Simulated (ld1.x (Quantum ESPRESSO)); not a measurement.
**A TM potential for Cu, from input to tests**

Task: generate the file, and judge it by its errors in other configurations, its logarithmic derivatives, its ghosts and its cutoff.

Method: ld1.x (Quantum ESPRESSO) 7.5, PBE, scalar-relativistic.

### Step 1. The atom and the settings

Typed settings, in words:

```json
{
 "element": "copper (Cu, Z = 29)",
 "type": "norm-conserving Troullier–Martins (Kleinman–Bylander form)",
 "frozen core": "[Ne]",
 "valence charge": "19",
 "reference configuration": "3s2 3p6 3d10 4s1 4p0",
 "partial waves": "3s (bound): rc 1.10 bohr; 3d (bound): rc 1.50 bohr; 3p (bound): rc 0.70 bohr",
 "occupied shells without a wave": "4s",
 "local potential": "the p channel",
 "core correction": "not asked for"
}
```

The nodes and maxima of the atom's own shells, from an earlier all-electron run, set the scale for the radii.

All-electron outer shells of the reference configuration (PBE, scalar-relativistic, ld1.x):

| shell | level (eV) | outermost node (bohr) | outermost maximum (bohr) |
| --- | --- | --- | --- |
| 2s | -1062.47 | 0.07 | 0.20 |
| 2p | -916.98 | – | 0.16 |
| 3s | -114.70 | 0.29 | 0.61 |
| 3p | -72.14 | 0.26 | 0.62 |
| 3d | -5.04 | – | 0.60 |
| 4s | -4.61 | 0.89 | 2.27 |
| 4p | -0.70 | 0.97 | 3.65 |

### Step 2. The generation run

Cu.in reads:

```
 &input
   title='Cu', zed=29., rel=1, dft='PBE', iswitch=3,
   config='[Ar] 3d10 4s1 4p0',
   nld=3, rlderiv=1.65, eminld=-10.0, emaxld=5.0, deld=0.04
 /
 &inputp
   pseudotype=2, tm=.true., lloc=1,
   nlcc=.false.,
   file_pseudopw='Cu.UPF', file_wfcaegen='ae.wfc', file_wfcncgen='nc.wfc', file_beta='beta', file_chi='chi'
 /
3
3S  1  0   2.00   0.00  1.10  1.10  0.0
3D  3  2  10.00   0.00  1.50  1.50  0.0
3P  2  1   6.00   0.00  0.70  0.70  0.0
 &test
   configts(1)='3s2 3p6 3d10 4s1 4p0'
 /
```

Run with:

```console
$ ld1.x < Cu.in > Cu.out
```

Output in Cu.out (without the banner and most projector matrices):

```text
     Program LD1 v.7.5
     --------------------------- All-electron run ----------------------------

     Cu
     scalar relativistic calculation

     atomic number is 29.00
     dft =PBE   lsd =0 sic =0 latt =0  beta=0.20 tr2=1.0E-14
     Exchange-correlation= PBE
                           (   1   4   3   4   0   0   0)
     mesh =1199 r(mesh) = 100.25372 a.u. xmin = -7.00 dx = 0.01250
     1 Ry =  13.60569312 eV, c = 137.03599908

     n l     nl                  e(Ry)          e(Ha)          e(eV)
     1 0     1S 1( 2.00)      -650.5489      -325.2745     -8851.1694
     2 0     2S 1( 2.00)       -78.0904       -39.0452     -1062.4738
     2 1     2P 1( 6.00)       -67.3965       -33.6983      -916.9763
     3 0     3S 1( 2.00)        -8.4305        -4.2153      -114.7030
     3 1     3P 1( 6.00)        -5.3024        -2.6512       -72.1430
     3 2     3D 1(10.00)        -0.3703        -0.1851        -5.0378
     4 0     4S 1( 1.00)        -0.3388        -0.1694        -4.6093
     4 1     4P 1( 0.00)        -0.0512        -0.0256        -0.6967

     final scf error:  5.3E-15 reached in  32 iterations

     Etot =   -3309.701531 Ry,   -1654.850765 Ha,  -45030.783357 eV

     Ekin =    3358.932341 Ry,    1679.466170 Ha,   45700.602648 eV
     Encl =   -7969.314771 Ry,   -3984.657386 Ha, -108428.051175 eV
     Eh   =    1435.751702 Ry,     717.875851 Ha,   19534.397054 eV
     Exc  =    -135.070802 Ry,     -67.535401 Ha,   -1837.731883 eV

     normalization and overlap integrals

     s(1S/1S) =  1.000000  <r> =   0.0521  <r2> =    0.0037  r(max) =   0.0341
     s(2S/2S) =  1.000000  <r> =   0.2352  <r2> =    0.0653  r(max) =   0.1960
     s(2P/2P) =  1.000000  <r> =   0.2064  <r2> =    0.0523  r(max) =   0.1585
     s(3S/3S) =  1.000000  <r> =   0.7119  <r2> =    0.5863  r(max) =   0.6112
     s(3P/3P) =  1.000000  <r> =   0.7494  <r2> =    0.6650  r(max) =   0.6189
     s(3D/3D) =  1.000000  <r> =   1.0474  <r2> =    1.5756  r(max) =   0.6036
     s(4S/4S) =  1.000000  <r> =   2.9362  <r2> =   10.2155  r(max) =   2.2710
     s(4P/4P) =  1.000000  <r> =   5.1791  <r2> =   33.4210  r(max) =   3.6517

     ------------------------ End of All-electron run ------------------------

     --------------------- Generating NC pseudopotential ---------------------

      Generating local pot.: lloc=1, matching radius rcloc =   0.7000

      Wfc   3S  rcut= 1.114  Using Troullier-Martins method

      Wfc   3D  rcut= 1.503  Using Troullier-Martins method

     ------------------- End of pseudopotential generation -------------------

     [... the all-electron block is printed once more ...]


     Computing logarithmic derivative in   1.65115
     Computing logarithmic derivative in   1.65115
     Computing the partial wave expansion
     R is outside the sphere for l=    0 j= 0.00
       no projector for channel:   1
     R is outside the sphere for l=    2 j= 0.00

     ---------------------- Testing the pseudopotential ----------------------

     Cu
     scalar relativistic calculation

     atomic number is 29.00   valence charge is 19.00
     dft =PBE   lsd =0 sic =0 latt =0  beta=0.20 tr2=1.0E-14
     mesh =1199 r(mesh) = 100.25372 xmin = -7.00 dx = 0.01250

     n l     nl             e AE (Ry)        e PS (Ry)    De AE-PS (Ry)
     1 0     3S   1( 2.00)       -8.43051       -8.43051       -0.00000
     2 1     3P   1( 6.00)       -5.30241       -5.30264        0.00023
     3 2     3D   1(10.00)       -0.37027       -0.37027        0.00000
     2 0     4S   1( 1.00)       -0.33878       -0.35868        0.01990  !
     3 1     4P   1( 0.00)       -0.05121       -0.05138        0.00017

     eps = 5.7E-15  iter = 16

     Etot =   -3309.701531 Ry,   -1654.850765 Ha,  -45030.783357 eV
     Etotps =  -383.816000 Ry,    -191.908000 Ha,   -5222.082705 eV

     Ekin =     201.342928 Ry,     100.671464 Ha,    2739.410087 eV
     Encl =    -869.267258 Ry,    -434.633629 Ha,  -11826.983560 eV
     Ehrt =     342.267096 Ry,     171.133548 Ha,    4656.781076 eV
     Ecxc =     -36.867279 Ry,     -18.433640 Ha,    -501.604885 eV
     Epseu=     -21.291486 Ry,     -10.645743 Ha,    -289.685424 eV

     ---------------------- End of pseudopotential test ----------------------
```

Run time: 1.2 s. Hardware: 1 thread, shared host. (Generation and the later configuration tests together.)

All-electron and pseudo partial waves u(r) = r·R(r), from the program's wave files:

| r (bohr) | 3p AE | 3p PS | 3d AE | 3d PS |
| --- | --- | --- | --- | --- |
| 0.075 | -0.5127 | 0.0426 | 0.0536 | 0.0062 |
| 0.150 | -0.6175 | 0.1658 | 0.2348 | 0.0474 |
| 0.225 | -0.2380 | 0.3559 | 0.4596 | 0.1464 |
| 0.300 | 0.2712 | 0.5896 | 0.6600 | 0.3065 |
| 0.375 | 0.7097 | 0.8327 | 0.8096 | 0.5088 |
| 0.450 | 1.0125 | 1.0433 | 0.9063 | 0.7195 |
| 0.525 | 1.1810 | 1.1848 | 0.9569 | 0.9016 |
| 0.600 | 1.2423 | 1.2424 | 0.9720 | 1.0274 |
| 0.675 | 1.2282 | 1.2282 | 0.9620 | 1.0863 |
| 0.750 | 1.1661 | 1.1661 | 0.9355 | 1.0843 |
| 0.825 | 1.0771 | 1.0771 | 0.8991 | 1.0382 |
| 0.900 | 0.9754 | 0.9754 | 0.8572 | 0.9676 |
| 0.975 | 0.8708 | 0.8708 | 0.8129 | 0.8890 |
| 1.050 | 0.7690 | 0.7690 | 0.7681 | 0.8137 |
| 1.125 | 0.6736 | 0.6736 | 0.7240 | 0.7472 |
| 1.200 | 0.5863 | 0.5863 | 0.6815 | 0.6910 |
| 1.275 | 0.5077 | 0.5077 | 0.6410 | 0.6438 |
| 1.350 | 0.4379 | 0.4379 | 0.6027 | 0.6031 |
| 1.425 | 0.3765 | 0.3765 | 0.5666 | 0.5666 |
| 1.500 | 0.3228 | 0.3228 | 0.5328 | 0.5328 |
| 1.575 | 0.2762 | 0.2762 | 0.5011 | 0.5011 |
| 1.650 | 0.2359 | 0.2359 | 0.4715 | 0.4715 |
| 1.725 | 0.2011 | 0.2011 | 0.4439 | 0.4439 |
| 1.800 | 0.1713 | 0.1713 | 0.4181 | 0.4181 |
| 1.875 | 0.1457 | 0.1457 | 0.3941 | 0.3941 |
| 1.950 | 0.1238 | 0.1238 | 0.3716 | 0.3716 |

### Step 3. Configuration tests

Cu.test.in reads:

```
 &input
   title='Cu', zed=29., rel=1, dft='PBE', iswitch=2,
   config='[Ar] 3d10 4s1 4p0'
 /
 &test
   file_pseudo='Cu.UPF', nconf=8,
   configts(1)='3s2 3p6 3d10 4s1 4p0',
   configts(2)='3s2 3p6 3d10 4s0 4p0',
   configts(3)='3s2 3p6 3d9 4s0 4p0',
   configts(4)='3s2 3p6 3d8 4s0 4p0',
   configts(5)='3s2 3p6 3d9 4s1 4p1',
   configts(6)='3s2 3p6 3d10 4s0 4p1',
   configts(7)='3s2 3p6 3d7 4s0 4p0',
   configts(8)='3s1 3p6 3d10 4s1 4p0'
 /
```

Run with:

```console
$ ld1.x < Cu.test.in > Cu.test.out
```

Cu.test.out, the pseudopotential blocks:

```text
     ---------------------- Testing the pseudopotential ----------------------

     Cu
     scalar relativistic calculation

     atomic number is 29.00   valence charge is 19.00
     dft =PBE   lsd =0 sic =0 latt =0  beta=0.20 tr2=1.0E-14
     mesh =1199 r(mesh) = 100.25372 xmin = -7.00 dx = 0.01250

     n l     nl             e AE (Ry)        e PS (Ry)    De AE-PS (Ry)
     1 0     3S   1( 2.00)       -8.43051       -8.43051       -0.00000
     2 1     3P   1( 6.00)       -5.30241       -5.30264        0.00023
     3 2     3D   1(10.00)       -0.37027       -0.37027        0.00000
     2 0     4S   1( 1.00)       -0.33878       -0.35868        0.01990  !
     3 1     4P   1( 0.00)       -0.05121       -0.05138        0.00017

     eps = 8.9E-15  iter = 15

     Etot =   -3309.701531 Ry,   -1654.850765 Ha,  -45030.783357 eV
     Etotps =  -383.815997 Ry,    -191.907999 Ha,   -5222.082675 eV

     Ekin =     201.342931 Ry,     100.671465 Ha,    2739.410125 eV
     Encl =    -869.267259 Ry,    -434.633629 Ha,  -11826.983561 eV
     Ehrt =     342.267096 Ry,     171.133548 Ha,    4656.781071 eV
     Ecxc =     -36.867279 Ry,     -18.433640 Ha,    -501.604885 eV
     Epseu=     -21.291486 Ry,     -10.645743 Ha,    -289.685425 eV

     ---------------------- End of pseudopotential test ----------------------

     ---------------------- Testing the pseudopotential ----------------------

     Cu
     [...]
     n l     nl             e AE (Ry)        e PS (Ry)    De AE-PS (Ry)
     1 0     3S   1( 2.00)       -9.06400       -9.07817        0.01417  !
     2 1     3P   1( 6.00)       -5.93825       -5.95271        0.01446  !
     3 2     3D   1(10.00)       -1.00387       -1.01866        0.01478  !
     2 0     4S   1( 0.00)       -0.87409       -0.90848        0.03440  !
     3 1     4P   1( 0.00)       -0.48142       -0.48771        0.00629  !

     eps = 2.9E-15  iter = 12

     Etot =   -3309.102669 Ry,   -1654.551334 Ha,  -45022.635421 eV
     Etotps =  -383.190063 Ry,    -191.595031 Ha,   -5213.566401 eV
     dEtot_ae =       0.598862 Ry
     dEtot_ps =       0.625935 Ry,   Delta E=      -0.027072 Ry

     [...]
     ---------------------- End of pseudopotential test ----------------------

     ---------------------- Testing the pseudopotential ----------------------

     Cu
     [...]
     n l     nl             e AE (Ry)        e PS (Ry)    De AE-PS (Ry)
     1 0     3S   1( 2.00)      -10.31083      -10.33630        0.02547  !
     2 1     3P   1( 6.00)       -7.17487       -7.20041        0.02554  !
     3 2     3D   1( 9.00)       -2.17762       -2.19842        0.02080  !
     2 0     4S   1( 0.00)       -1.64243       -1.69718        0.05475  !
     3 1     4P   1( 0.00)       -1.12816       -1.13851        0.01036  !

     eps = 9.3E-16  iter = 14

     Etot =   -3307.534761 Ry,   -1653.767381 Ha,  -45001.302955 eV
     Etotps =  -381.603927 Ry,    -190.801963 Ha,   -5191.985919 eV
     dEtot_ae =       2.166770 Ry
     dEtot_ps =       2.212071 Ry,   Delta E=      -0.045301 Ry

     [...]
     ---------------------- End of pseudopotential test ----------------------

     ---------------------- Testing the pseudopotential ----------------------

     Cu
     [...]
     n l     nl             e AE (Ry)        e PS (Ry)    De AE-PS (Ry)
     1 0     3S   1( 2.00)      -11.81043      -11.84665        0.03621  !
     2 1     3P   1( 6.00)       -8.65850       -8.69353        0.03503  !
     3 2     3D   1( 8.00)       -3.59499       -3.61303        0.01804  !
     2 0     4S   1( 0.00)       -2.53770       -2.62156        0.08386  !
     3 1     4P   1( 0.00)       -1.91536       -1.93105        0.01568  !

     eps = 4.2E-15  iter = 15

     Etot =   -3304.666857 Ry,   -1652.333428 Ha,  -44962.283127 eV
     Etotps =  -378.715241 Ry,    -189.357620 Ha,   -5152.683344 eV
     dEtot_ae =       5.034674 Ry
     dEtot_ps =       5.100757 Ry,   Delta E=      -0.066083 Ry

     [...]
     ---------------------- End of pseudopotential test ----------------------

     ---------------------- Testing the pseudopotential ----------------------

     Cu
     [...]
     n l     nl             e AE (Ry)        e PS (Ry)    De AE-PS (Ry)
     1 0     3S   1( 2.00)       -8.97493       -8.97711        0.00218
     2 1     3P   1( 6.00)       -5.83772       -5.84045        0.00273
     3 2     3D   1( 9.00)       -0.85163       -0.85006       -0.00157
     2 0     4S   1( 1.00)       -0.52491       -0.55513        0.03022  !
     3 1     4P   1( 1.00)       -0.15499       -0.15640        0.00141

     eps = 5.0E-15  iter = 20

     Etot =   -3309.200967 Ry,   -1654.600483 Ha,  -45023.972836 eV
     Etotps =  -383.316677 Ry,    -191.658339 Ha,   -5215.289080 eV
     dEtot_ae =       0.500564 Ry
     dEtot_ps =       0.499320 Ry,   Delta E=       0.001244 Ry

     [...]
     ---------------------- End of pseudopotential test ----------------------

     ---------------------- Testing the pseudopotential ----------------------

     Cu
     [...]
     n l     nl             e AE (Ry)        e PS (Ry)    De AE-PS (Ry)
     1 0     3S   1( 2.00)       -8.58689       -8.59804        0.01115  !
     2 1     3P   1( 6.00)       -5.46003       -5.47154        0.01151  !
     3 2     3D   1(10.00)       -0.52571       -0.53678        0.01107  !
     2 0     4S   1( 0.00)       -0.44612       -0.47397        0.02785  !
     3 1     4P   1( 1.00)       -0.12603       -0.12975        0.00371

     eps = 4.0E-16  iter = 13

     Etot =   -3309.397502 Ry,   -1654.698751 Ha,  -45026.646835 eV
     Etotps =  -383.490016 Ry,    -191.745008 Ha,   -5217.647469 eV
     dEtot_ae =       0.304029 Ry
     dEtot_ps =       0.325982 Ry,   Delta E=      -0.021953 Ry

     [...]
     ---------------------- End of pseudopotential test ----------------------

     ---------------------- Testing the pseudopotential ----------------------

     Cu
     [...]
     n l     nl             e AE (Ry)        e PS (Ry)    De AE-PS (Ry)
     1 0     3S   1( 2.00)      -13.50856      -13.54753        0.03897  !
     2 1     3P   1( 6.00)      -10.33679      -10.37194        0.03514  !
     3 2     3D   1( 7.00)       -5.21378       -5.20977       -0.00401
     2 0     4S   1( 0.00)       -3.53893       -3.66211        0.12318  !
     3 1     4P   1( 0.00)       -2.81949       -2.84116        0.02167  !

     eps = 1.5E-16  iter = 14

     Etot =   -3300.278327 Ry,   -1650.139164 Ha,  -44902.574139 eV
     Etotps =  -374.317289 Ry,    -187.158644 Ha,   -5092.846160 eV
     dEtot_ae =       9.423204 Ry
     dEtot_ps =       9.498709 Ry,   Delta E=      -0.075505 Ry

     [...]
     ---------------------- End of pseudopotential test ----------------------

     ---------------------- Testing the pseudopotential ----------------------

     Cu
     [...]
     n l     nl             e AE (Ry)        e PS (Ry)    De AE-PS (Ry)
     1 0     3S   1( 1.00)       -9.60294       -9.64413        0.04118  !
     2 1     3P   1( 6.00)       -6.46440       -6.49725        0.03286  !
     3 2     3D   1(10.00)       -1.45712       -1.46359        0.00646  !
     2 0     4S   1( 1.00)       -1.00538       -1.04161        0.03623  !
     3 1     4P   1( 0.00)       -0.56686       -0.56779        0.00093

     eps = 1.9E-15  iter = 14

     Etot =   -3300.717584 Ry,   -1650.358792 Ha,  -44908.550533 eV
     Etotps =  -374.810343 Ry,    -187.405171 Ha,   -5099.554501 eV
     dEtot_ae =       8.983947 Ry
     dEtot_ps =       9.005655 Ry,   Delta E=      -0.021708 Ry

     [...]
     ---------------------- End of pseudopotential test ----------------------
```

The tests as a table, with energies relative to 3s2 3p6 3d10 4s1 4p0.

```csv
valence configuration,charge,ΔE all-electron (eV),error AE − PS (meV)
3s2 3p6 3d10 4s0 4p0,+1,8.148,-368
3s2 3p6 3d9 4s0 4p0,+2,29.480,-616
3s2 3p6 3d8 4s0 4p0,+3,68.500,-899
3s2 3p6 3d9 4s1 4p1,0,6.811,+17
3s2 3p6 3d10 4s0 4p1,0,4.137,-299
3s2 3p6 3d7 4s0 4p0,+4,128.209,-1027
3s1 3p6 3d10 4s1 4p0,+1,122.233,-295
```

### Step 4. Does it scatter like the atom?

Taken from the files of the generation run. The phase is arctan(r·u′/u) with u = r·R, unwrapped, with energies in Ry. A pole is an energy at which the radial function vanishes at the test radius. The pseudo phase is shifted by a multiple of π to meet the all-electron one at the reference energy. Levels narrower than the energy grid can be missing from the poles. The last column is the largest difference on the grid between −1 and +1 Ry.

| channel | radius (bohr) | reference (Ry) | poles AE | poles PS | window around the reference with phases within 0.05 rad (Ry) | largest difference near zero (rad) |
| --- | --- | --- | --- | --- | --- | --- |
| s | 1.65 | -8.43 | -8.28 | -8.28 | below -0.4 | 0.188 |
| p | 1.65 | -5.30 | -5.04 | -5.04 | the whole range | 0.003 |
| d | 1.65 | -0.37 | 0.32 | 0.33 | below 3.3 | 0.006 |

Phases (rad) along the scan:

| E (Ry) | s AE | s PS | p AE | p PS |
| --- | --- | --- | --- | --- |
| -10.00 | 1.327 | 1.327 | 1.361 | 1.361 |
| -9.52 | 1.299 | 1.299 | 1.354 | 1.354 |
| -9.04 | 1.226 | 1.225 | 1.345 | 1.345 |
| -8.56 | -0.302 | -0.304 | 1.335 | 1.335 |
| -8.08 | -1.663 | -1.663 | 1.322 | 1.322 |
| -7.60 | -1.736 | -1.736 | 1.306 | 1.306 |
| -7.12 | -1.766 | -1.766 | 1.283 | 1.283 |
| -6.64 | -1.786 | -1.787 | 1.246 | 1.246 |
| -6.16 | -1.803 | -1.804 | 1.163 | 1.163 |
| -5.68 | -1.819 | -1.821 | 0.737 | 0.735 |
| -5.20 | -1.836 | -1.837 | -1.450 | -1.450 |
| -4.72 | -1.853 | -1.855 | -1.679 | -1.679 |
| -4.24 | -1.873 | -1.875 | -1.746 | -1.746 |
| -3.76 | -1.895 | -1.898 | -1.785 | -1.785 |
| -3.28 | -1.921 | -1.925 | -1.814 | -1.814 |
| -2.80 | -1.951 | -1.957 | -1.841 | -1.841 |
| -2.32 | -1.989 | -1.998 | -1.867 | -1.868 |
| -1.84 | -2.036 | -2.049 | -1.896 | -1.897 |
| -1.36 | -2.098 | -2.117 | -1.929 | -1.929 |
| -0.88 | -2.180 | -2.211 | -1.968 | -1.968 |
| -0.40 | -2.297 | -2.349 | -2.015 | -2.016 |
| 0.08 | -2.467 | -2.557 | -2.077 | -2.078 |
| 0.56 | -2.721 | -2.874 | -2.158 | -2.160 |
| 1.04 | -3.078 | -3.295 | -2.271 | -2.274 |
| 1.52 | -3.485 | -3.709 | -2.436 | -2.441 |
| 2.00 | -3.831 | -4.013 | -2.681 | -2.691 |
| 2.48 | -4.075 | -4.212 | -3.031 | -3.045 |
| 2.96 | -4.238 | -4.344 | -3.439 | -3.456 |
| 3.44 | -4.350 | -4.436 | -3.796 | -3.810 |
| 3.92 | -4.430 | -4.503 | -4.049 | -4.060 |
| 4.40 | -4.490 | -4.555 | -4.218 | -4.227 |
| 4.88 | -4.537 | -4.596 | -4.334 | -4.341 |

### Step 5. Plane-wave convergence, by spherical Bessel functions

This step uses the generator's waves and projectors in a separate script. Basis: spherical Bessel functions vanishing at 20 bohr, q² up to the cutoff; potential fixed at the reference.

All-electron valence levels (Ry): 3s -8.4305, 4s -0.3388, 3d -0.3703, 3p -5.3024, 4p -0.0512. The lowest levels of each channel (Ry) by cutoff; the last column sums, over occupied levels, occupation times the distance from the level at 400 Ry. A positive value at high cutoff is not a bound level.

| cutoff (Ry) | s #1 | s #2 | d #1 | p #1 | p #2 | f #1 | Σ f·Δε (mRy) |
| --- | --- | --- | --- | --- | --- | --- | --- |
| 8 | -6.8761 | -0.2297 | 0.0630 | -1.1608 | 0.0048 | 0.1122 | 32421.4 |
| 18 | -8.2806 | -0.3378 | 0.0629 | -3.0192 | -0.0192 | 0.1122 | 18352.7 |
| 35 | -8.3612 | -0.3582 | 0.0626 | -4.7391 | -0.0415 | 0.1122 | 7848.7 |
| 55 | -8.4081 | -0.3584 | 0.0433 | -5.2106 | -0.0494 | 0.1122 | 4732.8 |
| 90 | -8.4277 | -0.3585 | -0.3453 | -5.2786 | -0.0510 | 0.1122 | 399.8 |
| 140 | -8.4300 | -0.3586 | -0.3699 | -5.2919 | -0.0511 | 0.1122 | 68.9 |
| 200 | -8.4305 | -0.3587 | -0.3701 | -5.3017 | -0.0513 | 0.1122 | 6.7 |
| 230 | -8.4305 | -0.3587 | -0.3702 | -5.3021 | -0.0513 | 0.1122 | 3.3 |
| 400 | -8.4305 | -0.3587 | -0.3703 | -5.3026 | -0.0513 | 0.1122 | 0.0 |

The sum stays within 10 mRy from 200 Ry and within 1 mRy only somewhere over 300 Ry. The sum leaves out empty levels, which can need more. Ghost test: no level below the all-electron spectrum of its channel (s, d, p, f tested).

### Step 6. What came out

| quantity | value |
| --- | --- |
| cutoffs for 10 and 1 mRy, occupied levels | 200 Ry and over 300 Ry |
| bound ghosts | none found |
| largest miss of a reference level | 271 meV (4s) |
| largest test error (AE − PS) | -1027 meV, for 3s2 3p6 3d7 4s0 4p0 |
| largest phase difference near zero energy, channels read | 0.188 rad |

What this shows: Already in the reference configuration the 4s level is off by 271 meV; it has no partial wave or projector of its own. By total energies transferability is poor: the largest error is 1027 meV on 128.2 eV, for 3s2 3p6 3d7 4s0 4p0. That test lies far up in energy; among those under 40 eV, nearer to bonding, the largest error is 616 meV. By its cutoff, 200 Ry for the looser tolerance, it is very hard. The tighter tolerance needs over 300 Ry, and converged work needs a cutoff nearer that. The slowest occupied level is 3p: taken alone it needs 200 Ry to come within 1 mRy, against 140 Ry for 3s. No bound ghost shows below the valence levels. Near zero energy the largest phase difference among the channels read is 0.19 rad, in the s channel. All of this concerns the isolated atom, not yet a solid.
